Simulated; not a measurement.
Debugging harmonic frequencies at the relaxed geometry of C₂H₆PSi (charge +1), SMILES C#C[SiH2][PH3+] (the DFT code, driven from Python).

Script `c2h6psi.py`:
```python
"""Vibrations and zero-point energy of C2H6PSi(+)."""

import dft as az
import numpy as np

mol = (
    az.Crystal.molecule()
    .atom("C", (5.03643, -1.21772, 0.12472))
    .atom("C", (3.09476, -0.04743, 0.22809))
    .atom("Si", (0.07294, 1.77235, 0.38871))
    .atom("P", (-3.10138, -0.77232, -0.40572))
    .atom("H", (6.76172, -2.25366, 0.03364))
    .atom("H", (-0.24887, 2.90012, 2.93981))
    .atom("H", (0.0926, 3.85782, -1.49154))
    .atom("H", (-5.46841, 0.45485, -0.32295))
    .atom("H", (-2.9604, -1.89915, -2.81943))
    .atom("H", (-3.27939, -2.79468, 1.32449))
)

model = mol.calculation().basis(gaussian="cc-pVDZ").functional("PBE0").charge(1)
symbols = [site.symbol for site in mol.cartesian_sites]
start = np.array([site.position_ang for site in mol.cartesian_sites], dtype=float)
rep = model.relax(force_tolerance=0.003, max_steps=30).run().report
end = np.array(rep["positions_ang"])

print("final positions (A) and the move of each atom")
for symbol, xyz, old in zip(symbols, end, start):
    print(f"{symbol:2s} {xyz[0]:10.5f} {xyz[1]:10.5f} {xyz[2]:10.5f}   {np.linalg.norm(xyz - old):7.4f}")

# same settings at the minimum
minimum = az.Crystal.molecule()
for symbol, place in zip(symbols, end):
    minimum = minimum.atom(symbol, place.tolist())
vibrating = (
    minimum.calculation()
    .basis(gaussian="cc-pVDZ")
    .functional("PBE0")
    .charge(1)
    .phonons(temperatures=(200, 600, 100))
)
vib = vibrating.run().report["vibrations"]
sums = vib["harmonic_sums"]
modes = [m["omega_inv_cm"] for m in sums["modes_at_gamma"] if m["rigid_motion"] == "no"]
print("frequencies (1/cm):", " ".join(f"{w:.0f}" for w in modes))
print("imaginary modes:", sum(w < 0 for w in modes), " zero-point energy:", round(sums["zero_point_energy_ev"], 4), "eV")
print("T (K)   F_vib (eV)   S_vib (meV/K)   C_vib (meV/K)")
for row in zip(sums["temperatures_k"], sums["vibrational_free_energy_ev"], vib["entropy_ev_per_k"], vib["heat_capacity_ev_per_k"]):
    print(f"{row[0]:6.1f} {row[1]:11.4f} {1000 * row[2]:13.4f} {1000 * row[3]:15.4f}")
```

Output of `python c2h6psi.py`:
```text
Traceback (most recent call last):
  File "c2h6psi.py", line 23, in <module>
    rep = model.relax(force_tolerance=0.003, max_steps=30).run().report
          ~~~~~~~~~~~~~~~~~~~~~~~~~~~~~~~~~~~~~~~~~~~~~~~~~~~~^^
  ...
dft.NonConvergedError: geometry relaxation did not converge after 30 steps: max|allowed force component| = 2.88e-1 eV/Å (threshold 3.0e-3). Raise `relax.max_steps` over both its present limit and 30, loosen `relax.f_tol`, or start from a geometry closer to equilibrium. Where this run's directory can be resumed (`checkpoint.write`), a resume goes on for up to `relax.max_steps` more
```
(Library frames cut from the traceback.)

What is wrong, and how is it mended?

The fault: lengths in bohr are read as angstrom. The correction:

```diff
--- before
+++ after
@@ -7,12 +7,12 @@
     az.Crystal.molecule()
-    .atom("C", (5.03643, -1.21772, 0.12472))
-    .atom("C", (3.09476, -0.04743, 0.22809))
-    .atom("Si", (0.07294, 1.77235, 0.38871))
-    .atom("P", (-3.10138, -0.77232, -0.40572))
-    .atom("H", (6.76172, -2.25366, 0.03364))
-    .atom("H", (-0.24887, 2.90012, 2.93981))
-    .atom("H", (0.0926, 3.85782, -1.49154))
-    .atom("H", (-5.46841, 0.45485, -0.32295))
-    .atom("H", (-2.9604, -1.89915, -2.81943))
-    .atom("H", (-3.27939, -2.79468, 1.32449))
+    .atom("C", (2.6652, -0.6444, 0.066))
+    .atom("C", (1.6377, -0.0251, 0.1207))
+    .atom("Si", (0.0386, 0.9379, 0.2057))
+    .atom("P", (-1.6412, -0.4087, -0.2147))
+    .atom("H", (3.5782, -1.1926, 0.0178))
+    .atom("H", (-0.1317, 1.5347, 1.5557))
+    .atom("H", (0.049, 2.0415, -0.7893))
+    .atom("H", (-2.8938, 0.2407, -0.1709))
+    .atom("H", (-1.5666, -1.005, -1.492))
+    .atom("H", (-1.7354, -1.4789, 0.7009))
 )
@@ -22,3 +22,3 @@
 start = np.array([site.position_ang for site in mol.cartesian_sites], dtype=float)
-rep = model.relax(force_tolerance=0.003, max_steps=30).run().report
+rep = model.relax(force_tolerance=0.003, max_steps=100).run().report
 end = np.array(rep["positions_ang"])
```

The mended script runs so:

Running `python c2h6psi.py` prints:
```text
final positions (A) and the move of each atom
C     2.58174   -0.69005    0.04970    0.0965
C     1.59163    0.01500    0.12581    0.0613
Si    0.15110    1.09028    0.24724    0.1939
P    -1.58817   -0.40725   -0.21033    0.0532
H     3.46313   -1.30755   -0.01587    0.1661
H    -0.19616    1.56124    1.61349    0.0905
H    -0.00722    2.09141   -0.83981    0.0906
H    -2.89178    0.14893   -0.19054    0.0939
H    -1.46786   -1.01447   -1.48417    0.0995
H    -1.63641   -1.48744    0.70439    0.0994
frequencies (1/cm): 89 112 213 262 374 379 513 610 684 697 769 771 786 903 960 1076 1078 2172 2271 2296 2493 2529 2534 3456
imaginary modes: 0  zero-point energy: 1.7374 eV
T (K)   F_vib (eV)   S_vib (meV/K)   C_vib (meV/K)
 200.0      1.7037        0.4111          0.5242
 300.0      1.6494        0.6751          0.7868
 400.0      1.5690        0.9304          0.9876
 500.0      1.4639        1.1676          1.1380
 600.0      1.3361        1.3861          1.2580
```

The frequencies are harmonic and unscaled, in a modest basis. It ran for 4 min on 1 thread of Arm Neoverse V1, with other jobs on the host, peak memory 0.26 GiB.
